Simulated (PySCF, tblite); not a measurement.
# C3H7BCl2Ge2: geometry, infrared bands and NMR shifts

Aim: predict the infrared bands and NMR shifts of C3H7BCl2Ge2 (`ClB(Cl)[C@@H]1C=[C]1[GeH2][GeH3]`).

Programs: tblite 0.8.0 and PySCF 2.14.0, with density-fitted response routines of our own. Each step states its level of theory. These are calculated values for one molecule in the gas phase, unless marked as measured. Atoms count from 0, in the outputs and in this text.

### 1 The starting structure

15 atoms, charge 0, multiplicity 1; geometry from: force field or distance geometry start.

Bonds of the start (Å): Cl0–B1 1.88, B1–Cl2 1.85, B1–C3 1.59, C3–C4 1.48, C4–C5 1.32, C5–Ge6 1.94, Ge6–Ge7 2.38, C5–C3 1.49, C3–H8 1.10, C4–H9 1.11, Ge6–H10 1.56, Ge6–H11 1.56, Ge7–H12 1.54, Ge7–H13 1.54, Ge7–H14 1.56.

### 2 Relaxing the molecule with GFN2-xTB

Job settings and geometry (Å):

```
{"job": {"kind": "relax", "xc": "GFN2-xTB", "basis": "xTB"}, "charge": 0, "multiplicity": 1}
Cl    -1.704300    -1.714900     2.110400
B     -2.751200    -0.773700     0.862600
Cl    -3.790300     0.539100     1.658800
C     -2.052100    -0.334600    -0.492300
C     -1.024400    -1.205500    -1.110300
C     -0.569200    -0.238800    -0.330000
Ge     0.841200     0.765700     0.534000
Ge     2.926000     0.573300    -0.589000
H     -2.512100     0.465200    -1.086300
H     -0.822600    -2.059300    -1.782500
H      0.974800     0.185800     1.971000
H      0.370600     2.249800     0.650500
H      2.884600     1.455600    -1.848800
H      4.039200     1.019800     0.369500
H      3.185400    -0.919600    -0.939400
```

On the command line:

```
$ OMP_NUM_THREADS=1 python probes_run.py task.json out
```

One launch serves the whole session: the jobs run in the order shown.

The log of the run:

```text
step      E/eV     max force
  0    -656.19442    2.561
  1    -656.52122    2.064
  2    -656.81453    1.793
  3    -656.87579    2.095
  4    -656.95036    0.666
  5    -656.98778    0.571
  6    -657.00688    0.480
  7    -657.02509    0.412
  8    -657.03684    0.306
  9    -657.04510    0.286
 10    -657.05105    0.243
 11    -657.05740    0.249
 12    -657.06297    0.238
 13    -657.06721    0.177
 14    -657.07041    0.165
 15    -657.07385    0.183
 16    -657.07810    0.212
 17    -657.08210    0.163
 18    -657.08485    0.179
 19    -657.08695    0.154
 20    -657.08913    0.115
 21    -657.09160    0.180
 22    -657.09421    0.193
 23    -657.09643    0.136
 24    -657.09813    0.097
 25    -657.09960    0.105
 26    -657.10112    0.162
 27    -657.10275    0.180
 28    -657.10443    0.144
 29    -657.10619    0.123
 30    -657.10833    0.152
 31    -657.11094    0.197
 32    -657.11353    0.204
 33    -657.11546    0.141
 34    -657.11665    0.081
 35    -657.11764    0.100
 36    -657.11912    0.137
 37    -657.12116    0.178
 38    -657.12323    0.151
 39    -657.12469    0.086
 40    -657.12568    0.076
 41    -657.12641    0.104
 42    -657.12717    0.088
 43    -657.12785    0.050
 44    -657.12826    0.046
 45    -657.12869    0.049
 46    -657.12901    0.044
 47    -657.12923    0.036
 48    -657.12938    0.029
 49    -657.12959    0.036
 50    -657.12988    0.057
 51    -657.13023    0.059
 52    -657.13053    0.041
 53    -657.13071    0.032
 54    -657.13086    0.033
 55    -657.13105    0.042
 56    -657.13125    0.046
 57    -657.13141    0.030
 58    -657.13151    0.019
 59    -657.13159    0.020
 60    -657.13169    0.036
 61    -657.13183    0.045
 62    -657.13197    0.038
 63    -657.13210    0.034
 64    -657.13220    0.026
 65    -657.13230    0.023
 66    -657.13241    0.028
 67    -657.13255    0.035
 68    -657.13275    0.044
 69    -657.13306    0.062
 70    -657.13346    0.060
 71    -657.13384    0.044
 72    -657.13409    0.037
 73    -657.13426    0.035
 74    -657.13450    0.047
 75    -657.13484    0.053
 76    -657.13522    0.061
 77    -657.13548    0.056
 78    -657.13567    0.045
 79    -657.13584    0.036
 80    -657.13610    0.033
 81    -657.13623    0.030
 82    -657.13634    0.021
 83    -657.13639    0.022
 84    -657.13645    0.023
 85    -657.13656    0.042
 86    -657.13678    0.067
 87    -657.13717    0.088
 88    -657.13771    0.090
 89    -657.13819    0.062
 90    -657.13847    0.034
 91    -657.13860    0.032
 92    -657.13872    0.028
 93    -657.13893    0.036
 94    -657.13923    0.049
 95    -657.13955    0.046
 96    -657.13978    0.036
 97    -657.13991    0.033
 98    -657.13999    0.030
 99    -657.14006    0.026
100    -657.14019    0.029
101    -657.14035    0.032
102    -657.14057    0.042
103    -657.14084    0.047
104    -657.14105    0.034
105    -657.14119    0.023
106    -657.14130    0.029
107    -657.14144    0.037
108    -657.14167    0.046
109    -657.14204    0.051
110    -657.14265    0.046
111    -657.14344    0.043
112    -657.14401    0.071
113    -657.14471    0.070
114    -657.14547    0.053
115    -657.14596    0.047
116    -657.14639    0.049
117    -657.14697    0.061
118    -657.14763    0.080
119    -657.14848    0.077
120    -657.14927    0.048
121    -657.14979    0.048
122    -657.15012    0.041
123    -657.15037    0.039
124    -657.15060    0.045
125    -657.15088    0.044
126    -657.15127    0.042
127    -657.15190    0.057
128    -657.15247    0.063
129    -657.15333    0.070
130    -657.15428    0.067
131    -657.15517    0.068
132    -657.15588    0.083
133    -657.15667    0.078
134    -657.15784    0.074
135    -657.15963    0.113
136    -657.16154    0.151
137    -657.16416    0.174
138    -657.16761    0.159
139    -657.17115    0.146
140    -657.17387    0.212
141    -657.17805    0.215
142    -657.18037    0.349
143    -657.18857    0.214
144    -657.19927    0.341
145    -657.21200    0.425
146    -657.21517    0.424
147    -657.22326    0.426
148    -657.23117    0.317
149    -657.23804    0.279
150    -657.23883    0.272
151    -657.24378    0.150
152    -657.24538    0.173
153    -657.24876    0.099
154    -657.25114    0.106
155    -657.25321    0.113
156    -657.25420    0.122
157    -657.25512    0.088
158    -657.25562    0.056
159    -657.25612    0.051
160    -657.25651    0.027
161    -657.25667    0.025
162    -657.25683    0.030
163    -657.25693    0.028
164    -657.25705    0.026
165    -657.25720    0.028
166    -657.25738    0.031
167    -657.25755    0.031
168    -657.25770    0.030
169    -657.25786    0.031
170    -657.25805    0.033
171    -657.25834    0.050
172    -657.25877    0.064
173    -657.25932    0.064
174    -657.25993    0.071
175    -657.26057    0.073
176    -657.26127    0.070
177    -657.26217    0.098
178    -657.26341    0.139
179    -657.26503    0.168
180    -657.26728    0.174
181    -657.27020    0.157
182    -657.27306    0.191
183    -657.26897    0.345
184    -657.27751    0.131
185    -657.27962    0.129
186    -657.28647    0.136
187    -657.28952    0.113
188    -657.29472    0.127
189    -657.29869    0.154
190    -657.30231    0.205
191    -657.30701    0.242
192    -657.30815    0.258
193    -657.31518    0.186
194    -657.31785    0.125
195    -657.32137    0.103
196    -657.32276    0.127
197    -657.32459    0.099
198    -657.32605    0.085
199    -657.32706    0.060
200    -657.32770    0.092
201    -657.32859    0.064
202    -657.32951    0.061
203    -657.33002    0.068
204    -657.33047    0.057
205    -657.33083    0.058
206    -657.33116    0.048
207    -657.33157    0.054
208    -657.33190    0.055
209    -657.33223    0.047
210    -657.33251    0.053
211    -657.33285    0.036
212    -657.33314    0.044
213    -657.33360    0.043
214    -657.33390    0.046
215    -657.33416    0.040
216    -657.33437    0.064
217    -657.33469    0.068
218    -657.33503    0.038
219    -657.33549    0.044
220    -657.33570    0.054
221    -657.33608    0.072
222    -657.33650    0.042
223    -657.33672    0.033
224    -657.33694    0.034
225    -657.33714    0.032
226    -657.33731    0.038
227    -657.33748    0.029
228    -657.33765    0.038
229    -657.33780    0.035
230    -657.33778    0.031
231    -657.33792    0.015
232    -657.33795    0.012
233    -657.33800    0.011
234    -657.33802    0.014
235    -657.33804    0.011
236    -657.33805    0.008
```

Relaxation path: (not every step is listed)

```csv
step,energy from step 0 (eV),largest force (eV/Å)
0,0.0000,2.5606
1,-0.3268,2.0638
2,-0.6201,1.7926
3,-0.6814,2.0949
4,-0.7559,0.6662
5,-0.7934,0.5715
6,-0.8125,0.4799
7,-0.8307,0.4124
8,-0.8424,0.3056
30,-0.9139,0.1522
52,-0.9361,0.0412
74,-0.9401,0.0469
96,-0.9454,0.0360
118,-0.9532,0.0797
140,-0.9794,0.2124
162,-1.0624,0.0304
184,-1.0831,0.1308
206,-1.1367,0.0485
228,-1.1432,0.0381
231,-1.1435,0.0153
232,-1.1435,0.0124
233,-1.1436,0.0114
234,-1.1436,0.0139
235,-1.1436,0.0112
236,-1.1436,0.0082
```

Close pairs (by a distance rule), those that changed most:

```csv
bond,before (Å),after (Å),change (Å)
Cl0–B1,1.881,1.736,-0.145
B1–Cl2,1.854,1.718,-0.136
C3–C5,1.495,1.560,+0.065
Ge7–H14,1.555,1.492,-0.063
Ge6–H11,1.561,1.508,-0.053
B1–C3,1.587,1.534,-0.053
Ge6–H10,1.555,1.508,-0.048
C4–H9,1.105,1.061,-0.044
```

The end geometry stands in the next job.

### 3 Vibrational analysis with GFN2-xTB

Job settings and geometry (Å):

```
{"job": {"kind": "ir", "xc": "GFN2-xTB", "basis": "xTB"}, "charge": 0, "multiplicity": 1}
Cl     0.028740    -1.999062     0.689621
B     -1.487260    -1.224915     1.030288
Cl    -2.320920    -1.645968     2.472323
C     -1.976090    -0.128766     0.075627
C     -1.755463    -0.226740    -1.425297
C     -0.902744     0.542768    -0.835626
Ge     0.788990     1.402785    -0.570058
Ge     2.416891    -0.064659     0.364230
H     -2.808763     0.500006     0.389020
H     -2.197552    -0.678641    -2.277479
H      0.468161     2.607923     0.276910
H      1.151315     1.955507    -1.925708
H      3.740057     0.663335     0.317237
H      2.209703    -0.377165     1.809810
H      2.640522    -1.318419    -0.412810
```

The log of the run:

```text
mode    cm-1     km/mol
  1      10.8      0.30
  2      38.5      0.16
  3      79.0      2.49
  4      98.4      3.92
  5     145.6      0.54
  6     176.7      0.55
  7     225.7      5.22
  8     251.1      4.43
  9     261.0      3.08
 10     278.4      4.70
 11     318.4     33.64
 12     367.2      6.27
 13     415.8     19.68
 14     451.0      1.03
 15     470.4     72.97
 16     491.8     19.83
 17     534.8      0.31
 18     620.6    380.63
 19     637.2     63.71
 20     666.8    151.95
 21     760.1    349.70
 22     778.2    115.27
 23     797.1      4.80
 24     844.6     44.62
 25     861.8    289.49
 26     886.5     26.21
 27     899.8     92.74
 28    1007.7     14.82
 29    1047.9     11.25
 30    1110.8    290.05
 31    1280.3     53.98
 32    1819.5     14.46
 33    1899.3    384.21
 34    1912.2    226.66
 35    1966.2    419.96
 36    2011.8    600.39
 37    2068.5    434.59
 38    2966.6     46.87
 39    3240.5      0.27
```

Hardware: 1 thread of Intel Xeon Platinum 8488C, shared host.

Which atoms move in the most intense modes:

```csv
cm⁻¹,km/mol,atoms
621,380.6,"H11 62 %, H10 10 %"
760,349.7,"H14 23 %, H13 23 %, H10 17 %, H11 15 %"
862,289.5,"H13 26 %, H14 26 %, H12 24 %, H10 11 %"
1111,290.1,"C3 43 %, B1 27 %, H8 15 %"
1899,384.2,"H11 35 %, H10 30 %, H12 26 %"
1966,420.0,"H10 54 %, H11 44 %"
2012,600.4,"H13 50 %, H14 33 %, H12 15 %"
2068,434.6,"H14 58 %, H13 40 %"
```

### 4 NMR shieldings: PBE0/pcSseg-1

Settings changed since step 3:

```diff
@@ -1,2 +1,2 @@
-{"job": {"kind": "ir", "xc": "GFN2-xTB", "basis": "xTB"}, "charge": 0, "multiplicity": 1}
+{"job": {"kind": "nmr", "xc": "PBE0", "basis": "pcSseg-1"}, "charge": 0, "multiplicity": 1}
 Cl     0.028740    -1.999062     0.689621
```

Method: GIAO PBE0/pcSseg-1 NMR shielding, non-relativistic, gas phase.

The log of the run:

```text
coarse grid: 65488 points
cycle   1  E = -5216.1824698179  dE = -1.802e-01  |g| = 1.207e+00  |ddm| = 3.900e+00
cycle   2  E = -5216.1547157652  dE =  2.775e-02  |g| = 1.186e+00  |ddm| = 1.201e+00
cycle   3  E = -5216.2793236610  dE = -1.246e-01  |g| = 1.168e-01  |ddm| = 7.613e-01
cycle   4  E = -5216.2812589401  dE = -1.935e-03  |g| = 3.790e-02  |ddm| = 1.442e-01
cycle   5  E = -5216.2816503454  dE = -3.914e-04  |g| = 6.286e-03  |ddm| = 5.042e-02
cycle   6  E = -5216.2816586527  dE = -8.307e-06  |g| = 2.390e-03  |ddm| = 8.952e-03
final grid: 132008 points
cycle   7  E = -5216.2816676750  dE =  2.028e-06  |g| = 3.741e-03  |ddm| = 6.255e-03
cycle   8  E = -5216.2816595259  dE =  8.149e-06  |g| = 6.817e-03  |ddm| = 8.662e-03
cycle   9  E = -5216.2816710338  dE = -1.151e-05  |g| = 6.747e-04  |ddm| = 5.537e-03
cycle  10  E = -5216.2816711459  dE = -1.121e-07  |g| = 9.482e-05  |ddm| = 7.778e-04
cycle  11  E = -5216.2816711480  dE = -2.092e-09  |g| = 1.146e-05  |ddm| = 1.019e-04
cycle  12  E = -5216.2816711480  dE = -4.366e-11  |g| = 3.198e-06  |ddm| = 1.375e-05
converged SCF energy = -5216.2816711480

GIAO shielding tensors (ppm)
atom      isotropic    diamagn.    paramagn.     s11        s22        s33       span
  0 Cl     675.914    1150.108    -474.194    397.533    689.645    940.565    543.032
  1 B       39.846     191.612    -151.765    -14.583     49.324     84.797     99.381
  2 Cl     695.779    1147.241    -451.463    405.370    761.897    920.069    514.699
  3 C      164.855     252.791     -87.936     99.437    142.086    253.040    153.603
  4 C       57.553     259.099    -201.546    -93.811    111.801    154.669    248.480
  5 C       65.435     259.100    -193.664    -73.496     96.935    172.867    246.363
  6 Ge    1585.679    2753.166   -1167.487   1527.500   1567.662   1661.875    134.374
  7 Ge    1646.501    2754.724   -1108.222   1619.798   1647.296   1672.410     52.611
  8 H       30.355      31.193      -0.837     23.174     28.671     39.220     16.046
  9 H       24.241      33.480      -9.239     20.353     24.071     28.298      7.946
 10 H       27.325      28.094      -0.769     20.689     21.804     39.481     18.791
 11 H       27.177      27.708      -0.531     19.860     22.080     39.591     19.731
 12 H       28.261      28.076       0.184     20.707     22.191     41.884     21.178
 13 H       27.903      28.900      -0.998     20.139     24.956     38.613     18.474
 14 H       27.934      28.993      -1.059     20.611     24.627     38.563     17.952
```

Run time: 67 s. Hardware: 1 thread of Intel Xeon Platinum 8488C, shared host; peak memory 1.1 GiB.

The references, computed at this level on geometries of the same kind, shield at (ppm): ¹H TMS 31.72, ¹³C TMS 186.9, ¹¹B BF3·OEt2 100.1, ⁷³Ge GeMe4 1331, ³⁵Cl HCl 950. Their shielding less the atom's gives the shift. The references are single molecules in the gas phase. Atoms listed in one row are averaged.

```csv
atoms,environment,σ (ppm),δ (ppm)
C4,alkene CH,57.6,129.4
C5,fully substituted alkene carbon,65.4,121.5
C3,three-membered-ring carbon,164.9,22.1
H9,hydrogen on an alkene CH,24.24,7.48
H11,"hydrogen on a germanium bonded to C, Ge",27.18,4.54
H10,"hydrogen on a germanium bonded to C, Ge",27.32,4.39
"H12, H13, H14",hydrogen on a germanium bonded to Ge,28.03,3.68
H8,hydrogen on a three-membered-ring carbon,30.36,1.36
"Cl0, Cl2",chlorine bonded to B,686,264
B1,"boron bonded to C, 2 Cl",39.8,60.2
Ge6,"germanium bonded to C, Ge, 2 H",1586,-255
Ge7,"germanium bonded to Ge, 3 H",1647,-316
```

The run also stored atomic charges by several schemes (e):

```csv
atoms,Mulliken,IAO,Hirshfeld,ESP fit
"Cl0, Cl2",-0.19,-0.05,-0.04,-0.12
B1,0.50,0.11,0.14,0.18
C3,-0.36,-0.28,-0.15,-0.01
C4,-0.10,-0.12,-0.03,-0.22
C5,-0.25,-0.21,-0.09,-0.11
Ge6,0.32,0.39,0.26,0.21
Ge7,-0.05,0.22,0.19,0.10
```

Mayer bond orders: Cl0–B1 1.09, B1–Cl2 1.16, B1–C3 1.05, C3–C4 0.90, C4–C5 1.75, C5–Ge6 0.77, Ge6–Ge7 0.90, C5–C3 0.83.

Ring of atoms C3, C4, C5: NICS(0) -32.5, NICS(1) -7.5, NICS(1)zz -18.6 ppm (means of both faces).

In rings of three or four atoms NICS is ruled by the nearby σ bonds, so it says little on aromaticity.

Orbitals, density, ELF and potential are computed afterwards from the orbital file.

Frontier orbitals at PBE0/pcSseg-1, with the share of their density that lies nearest to each atom:

```csv
orbital,energy (eV),lies on
HOMO,-7.47,"C4, C5 about 26 % each; C3 9 %; H8 9 %"
LUMO,-1.45,"B1 34 %; C4, C5 about 14 % each; Cl0, Cl2 about 8 % each"
```

ELF in a plane through or near 6 of the atoms.

Ten even steps from ' ' (0.00) to '@' (1.00):
```
                                                        
                                    ....                
                                  ..====--..            
                          ....    --##%%##++::          
              ..++**..  ..====..  ::%%%%%%##==..        
              ==@@@@**  ..**##==::--####%%##==..        
            ..==%%@@%%....######++--####****--..        
      ::****==--::::**::  ++**##::@@..==::..            
    ..%%@@@@@@::****..--    ..::++##%%**..              
    ::@@@@@@@@----==--**--    ..++**++**--..            
    ..@@@@@@@@**::--%%##==--++++##::::**++..            
      ::##%%++::==**::::::==##::++**++++::..            
                ::==..++----##..++**--..                
                --####--::--**######++::                
              ..%%@@@@@@##::::++++**==..                
              ::@@@@@@@@%%..    ..::..                  
                ==%%@@@@**                              
                    ....                                
                                                        
                                                        
```
The map spans 12.8 Å across and 10.4 Å up, centred on the molecule. Atoms in the plane (x, y in Å): B1 (1.7, 1.4), C3 (2.0, -0.1), C5 (0.8, -1.1), Ge7 (-2.4, 0.6), H11 (-1.5, -2.6), H12 (-3.8, 0.3).

log10 of the density (e/Å³) in the same plane.

Values, 10 rows by 14 columns:
```
-4.0 -4.0 -4.0 -4.0 -4.0 -4.0 -4.0 -4.0 -4.0 -3.4 -3.5 -4.0 -4.0 -4.0
-4.0 -4.0 -4.0 -4.0 -3.6 -3.6 -3.3 -2.8 -2.3 -1.7 -1.7 -2.6 -4.0 -4.0
-4.0 -4.0 -3.4 -2.5 -1.8 -1.8 -1.7 -1.2 -1.2 -0.3 -0.3 -1.6 -2.9 -4.0
-4.0 -3.3 -2.4 -1.5 -0.6 -0.6 -1.1 -0.3 -0.3 -0.1 -0.4 -1.6 -3.0 -4.0
-4.0 -2.5 -1.1 -0.2  1.4 -0.1 -1.2 -1.0 -0.3  0.0 -1.1 -2.4 -3.8 -4.0
-4.0 -2.5 -1.1 -0.4 -0.3 -0.2 -0.6 -0.5 -0.1  0.6 -0.7 -2.3 -3.8 -4.0
-4.0 -3.5 -2.6 -2.0 -1.2  0.2  0.8  0.1  0.2 -0.6 -1.4 -2.8 -4.0 -4.0
-4.0 -4.0 -3.9 -2.6 -1.3  0.1 -0.5 -1.1 -1.1 -1.5 -2.3 -3.7 -4.0 -4.0
-4.0 -4.0 -4.0 -3.3 -2.2 -1.4 -1.8 -2.6 -2.8 -3.1 -3.9 -4.0 -4.0 -4.0
-4.0 -4.0 -4.0 -4.0 -3.6 -3.1 -3.3 -4.0 -4.0 -4.0 -4.0 -4.0 -4.0 -4.0
```
The map spans 12.8 Å across and 10.4 Å up, centred on the molecule. Atoms in the plane (x, y in Å): B1 (1.7, 1.4), C3 (2.0, -0.1), C5 (0.8, -1.1), Ge7 (-2.4, 0.6), H11 (-1.5, -2.6), H12 (-3.8, 0.3).

On the surface of density 0.002 e/bohr³ the electrostatic potential runs from -0.48 V near Cl2 to 1.37 V near H9.

### 5 What came out

| quantity | value |
| --- | --- |
| strongest single infrared mode (GFN2-xTB) | 2012 cm⁻¹, 600 km/mol |
| zero-point energy (GFN2-xTB) | 49.6 kcal/mol |
| ¹³C shifts against TMS (PBE0/pcSseg-1) | 129.4, 121.5, 22.1 ppm |
| ¹H shifts against TMS (PBE0/pcSseg-1, means over atoms taken as alike) | 7.48, 4.54, 4.39, 3.68, 1.36 ppm |
| ³⁵Cl shifts against HCl (PBE0/pcSseg-1, means over atoms taken as alike) | 264 ppm |
| ¹¹B shifts against BF3·OEt2 (PBE0/pcSseg-1) | 60.2 ppm |
| ⁷³Ge shifts against GeMe4 (PBE0/pcSseg-1) | -255, -316 ppm |
| surface potential, least and greatest | -0.48 V and 1.37 V |

In words: The optimisation took 236 steps and gained 1.144 eV; among the close pairs (by a distance rule), Cl0–B1 changed most, from 1.881 to 1.736 Å. All 39 modes are real, so the xTB geometry is a minimum. The strongest single mode, at 2012 cm⁻¹, moves mainly H13 and H14. GFN2-xTB is a fitted tight-binding method: band positions and strengths are rough. Its intensities can rank the bands wrongly. The most deshielded hydrogen is H9 (hydrogen on an alkene CH), at 7.48 ppm: attached to an sp2 carbon and in the plane of the double bond. At PBE0/pcSseg-1: The widest tensor belongs to Cl0, Cl2: span 529 ppm, with a paramagnetic part of -463 ppm. At PBE0/pcSseg-1, counted by nearest atom on the grid, the HOMO lies on C4, C5 about 26 % each; C3 9 %, the LUMO on B1 34 %; C4, C5 about 14 % each. Spin-orbit coupling is left out, which matters for shieldings and couplings at and beside the heavy atoms.
